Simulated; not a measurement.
# Cd2SeS: from a guess to a relaxed structure, part 2 of 2

Where does this trial cell of Cd2SeS go when cell and atoms are let free?

DFT PBE, scalar-relativistic, plane waves, PAW. The steps go on from the part before.

## 4. Full relaxation

The end of the coarse run is made exact in the group found at a tolerance of 0.06 Å and reduced to its primitive cell.

Contents of input.yaml:

```yaml
crystal:
  lattice:
    - [4.3017878011, 0.0, 0.0]
    - [0.0, 4.3017878011, 0.0]
    - [0.0, 0.0, 6.0386472972]
  atoms:
    - { symbol: Cd, position: [0.0, 0.5, 0.2623480607] }
    - { symbol: Cd, position: [0.5, 0.0, 0.7376519393] }
    - { symbol: Se, position: [0.5, 0.5, 0.0] }
    - { symbol: S, position: [0.0, 0.0, 0.5] }
basis:
  ecutwfc: 420
kpoints:
  mp_grid: { grid: [6, 6, 6] }
hamiltonian:
  xc: pbe
scf:
  occupations: { method: gaussian, width: 0.02 }
output:
  forces: true
  stress: true
  eigenvalues: true
  write_density: true
  write_potential: true
  elf: true
  volumetric_format: npy
relax:
  adjacent_minimum: "off"
  f_tol: 0.01
  max_steps: 80
  cell: { stress_tol: 0.05 }
```

On the command line:

```sh
$ dft run input.yaml --threads 1 --pin off --max-ram 2560MiB --backend cpu --events-out ev --progress --plain --runs-dir out
```

What it wrote, cut to the lines that bear on the results:

```text
Warning: RAYON_NUM_THREADS=1 ignored (pool sized by the plan → 1); use --threads N
[...]
Pseudopotentials: kind: paw
Pseudopotential: Cd, paw, valence charge 20, recommended cutoff 420 eV (normal), Cd.paw
Pseudopotential: Se, paw, valence charge 16, recommended cutoff 420 eV (normal), Se.paw
Pseudopotential: S, paw, valence charge 6, recommended cutoff 420 eV (normal), S.paw
Functional definition: PBE
[...]
Crystal: 4 atoms, lattice volume = 111.747 Å³
Basis set: ecut = 420 eV, 2165 PW (Γ), exchange–correlation on 60×60×90 points (8 copies of the dense FFT grid, shifted against one another)
Bands: 38, of which v1, the nominal top of the filled ones, is band 31 counted from 1 (30 counted from 0)
Symmetry: 8 space group operations
Space group: P-4m2 (ITA 115), of the structure as read, at distance tolerance 4.8e-5 Å
k-points: 40 of 216 (time reversal used)
[...]
        0.003134      -0.000000       0.000000
       -0.000000       0.003134       0.000000
        0.000000       0.000000       0.044961
  P = ⅓ Tr σ = 0.0171 GPa (0.171 kbar)
--- Band table (eV; the first three rows and the last of 40) ---
[...]
--- Relaxed structure (3 steps of the walk, 3 accepted, 1 SCFs on fresh bases) ---
  F+E_penalty+E_count = -22882.59882061 eV   max|allowed force component| = 1.002e-3 eV/Å   (the final SCF, on the basis selected at the relaxed cell)
  cell:  # Å, volume = 111.2638 Å³
    - [4.28912101415307, -6.880239931151462e-34, -1.2411569281907912e-18]
    - [-6.880239931151462e-34, 4.28912101415307, 1.881315606174228e-33]
    - [-1.7422776939169043e-18, 2.640902323796443e-33, 6.04807634812015]
  atoms:
    - { symbol: Cd, position: [1.1195321682428133e-20, 0.49999999999999994, 0.2620607209841915] }
    - { symbol: Cd, position: [0.49999999999999994, 2.378430388161153e-35, 0.7379392790158085] }
    - { symbol: Se, position: [0.49999999999999994, 0.49999999999999994, 1.3240768367662246e-34] }
    - { symbol: S, position: [-3.803711640164791e-33, 3.8194793880470295e-34, 0.5] }
```

It took 29 s on 1 thread of Intel Xeon 6975P-C (Granite Rapids), shared host; peak memory 0.47 GiB.

The steps of the relaxation:

```
step  energy from step 1 (eV/cell)  largest force component (eV/Å)  pressure (GPa)  volume (Å³)
   1                        0.0000                          0.0135           -0.20       111.75
   2                       -0.0005                          0.0161            0.06       111.16
   3                       -0.0006                          0.0010            0.02       111.26
   4                       -0.0005                          0.0010            0.02       111.26
```

Step 1 is the start. Step 4 repeats the geometry before it on a plane-wave basis chosen anew for that cell, so its energy need not be comparable with the rows above.

|  | before | after | change |
| --- | --- | --- | --- |
| a (Å) | 4.302 | 4.289 | -0.3 % |
| b (Å) | 4.302 | 4.289 | -0.3 % |
| c (Å) | 6.039 | 6.048 | +0.2 % |
| volume (Å³/atom) | 27.94 | 27.82 | -0.4 % |
| shortest distance (Å) | 2.586 | 2.583 | -0.1 % |
| space group (0.01 Å) | P-4m2 | P-4m2 | same |

Forces and stress were held to the start's 8 operations: a distortion of lower symmetry was not tested.

Density in a lattice plane of the grid's cell (edges 4.29 and 6.05 Å, at 0.000 of the third edge), which holds Cd and S.

Ten even steps from ' ' (0.01 e/Å³) to '@' (25.30 e/Å³):
```
                                    
                                    
                ......              
              ::==++==::            
            ..--##@@##--..          
            ..--**%%**--..          
              ..::--::..            
                                    
                                    
                                    
                                    
                                    
                                    
                                    
                                    
                                    
                                    
                                    
                                    
                                    
```
Columns run along the first of these edges and rows up along the second, over one cell in 18 and 20 even steps from the bottom left corner. Atoms in the plane (fractional): Cd at (0.50, 0.74), S at (1.00, 0.50).

ELF in the same plane.

Ten even steps from ' ' (0.00) to '@' (0.90):
```
          ..................        
        ......::::::::::......      
      ....::--====++====--::....    
..........::==++**##**++==::........
====--....::==**%%@@%%**==::....--==
%%##**--..::==**%%@@%%**==::..--**##
@@@@@@##--..::==++**++==::..--##@@@@
%%%%@@@@##--..::------::..--##@@@@%%
..==%%@@@@**::..........::**@@@@%%==
  ..**@@@@##==::......::==##@@@@**..
..--##%%%%##==::      ::==##%%%%##--
%%%%%%%%%%**--..      ..--**%%%%%%%%
@@@@%%%%**==::          ::==**%%%%@@
%%####++==::              ::==++####
====--::..                  ..::--==
......                          ....
                                    
                                    
                                    
              ..........            
```
Columns run along the first of these edges and rows up along the second, over one cell in 18 and 20 even steps from the bottom left corner. Atoms in the plane (fractional): Cd at (0.50, 0.74), S at (1.00, 0.50).

Both are smooth fields of the valence electrons: close to the nuclei they are not physical.

Outside the cores ELF peaks at 0.89 in the shell around S, 0.8 Å from S; 0.82 in the shell around Se, 0.9 Å from Se.

## 5. Changing settings: occupations.width 0.005, preconditioner ldos

Contents of input.yaml:

```yaml
crystal:
  lattice:
    - [4.2891210142, 0.0, 0.0]
    - [0.0, 4.2891210142, 0.0]
    - [0.0, 0.0, 6.0480763481]
  atoms:
    - { symbol: Cd, position: [0.0, 0.5, 0.262060721] }
    - { symbol: Cd, position: [0.5, 0.0, 0.737939279] }
    - { symbol: Se, position: [0.5, 0.5, 0.0] }
    - { symbol: S, position: [0.0, 0.0, 0.5] }
basis:
  ecutwfc: 420
kpoints:
  mp_grid: { grid: [6, 6, 6] }
hamiltonian:
  xc: pbe
scf:
  occupations: { method: gaussian, width: 0.005 }
  mixing: { preconditioner: ldos }
output:
  forces: true
  eigenvalues: true
  stress: true
```

On the command line:

```sh
$ dft run input.yaml --threads 1 --pin off --max-ram 2560MiB --backend cpu --events-out ev --progress --plain --runs-dir out
```

What it wrote, cut to the lines that bear on the results:

```text
Warning: RAYON_NUM_THREADS=1 ignored (pool sized by the plan → 1); use --threads N
[...]
Pseudopotentials: kind: paw
Pseudopotential: Cd, paw, valence charge 20, recommended cutoff 420 eV (normal), Cd.paw
Pseudopotential: Se, paw, valence charge 16, recommended cutoff 420 eV (normal), Se.paw
Pseudopotential: S, paw, valence charge 6, recommended cutoff 420 eV (normal), S.paw
Functional definition: PBE
[...]
Crystal: 4 atoms, lattice volume = 111.264 Å³
Basis set: ecut = 420 eV, 2173 PW (Γ), exchange–correlation on 60×60×90 points (8 copies of the dense FFT grid, shifted against one another)
Bands: 38, of which v1, the nominal top of the filled ones, is band 31 counted from 1 (30 counted from 0)
Symmetry: 8 space group operations
Space group: P-4m2 (ITA 115), of the structure as read, at distance tolerance 4.8e-5 Å
k-points: 40 of 216 (time reversal used)
[...]
SCF iter   1: F=—  HF=-22882.597571 eV  |F-HF|=—  |Δ(HF+E_count)|=         —  Δρ=8.29e-4  dr2=1.49e-3  ethr=1.77e-3  ⟨swp⟩=6.5  Hψ=5953  notcnv=0
[...]
SCF iter   6: F=-22882.598821 eV  HF=-22882.598821 eV  |F-HF|=3.73e-8  |Δ(HF+E_count)|=   5.05e-7  Δρ=8.08e-6  dr2=5.37e-8  ethr=1.61e-10  ⟨swp⟩=5.0  Hψ=6531  notcnv=0
[...]
SCF converged after 6 iterations
Free energy (F): -22882.598821 eV
[...]
E sigma→0 (E₀):  -22882.598821 eV
Fermi energy:    6.903857 eV
[...]
--- Forces (eV/Å), atoms counted from 1 ---
  atom   1  Cd    -0.00000000     0.00000000    -0.00093586
  atom   2  Cd    -0.00000000     0.00000000     0.00093586
  atom   3  Se     0.00000000     0.00000000     0.00000000
  atom   4  S      0.00000000     0.00000000     0.00000000
[...]
--- Stress (GPa, compression-positive) ---
        0.003262       0.000000      -0.000000
        0.000000       0.003262       0.000000
       -0.000000       0.000000       0.045093
  P = ⅓ Tr σ = 0.0172 GPa (0.172 kbar)
--- Band table (eV; the first three rows and the last of 40) ---
[...]
```

Run time: 6.3 s. Hardware: 1 thread of Intel Xeon 6975P-C (Granite Rapids), shared host; peak memory 0.43 GiB.

```tsv
run	ending	energy change	pressure (GPa)	gap (eV)	force (eV/Å)	cycles	time
step 4	converged	0	0.0	0.71	0.00	-	29 s
variant	converged	0.0 meV/atom (σ→0)	0.0	0.71	0.00	6	6.3 s
```

The changed input (smearing and mixing) leaves the energy the same to the digits printed.

## 6. Outcome

This closing draws on all 2 parts. Changes of volume or cell count from the first structure of part 1.

| quantity | value |
| --- | --- |
| symmetry at the end (tolerance 0.02 Å) | space group P-4m2 (No. 115) |
| conventional cell | a = 4.289 Å, b = 4.289 Å, c = 6.048 Å, α = 90.00°, β = 90.00°, γ = 90.00° |
| volume | 27.82 Å³/atom |
| energy over the elements | -0.64 eV/atom |
| gap on the mesh | 0.71 eV |

The space group P-4m2 (No. 115) is kept, and the volume per atom grows by 11.4 % from the first guess. It lies below the elements, which doesn't yet make it stable: competing phases were not computed in this session. No finished test with a distortion of lower symmetry is shown, so the end may be a saddle point.
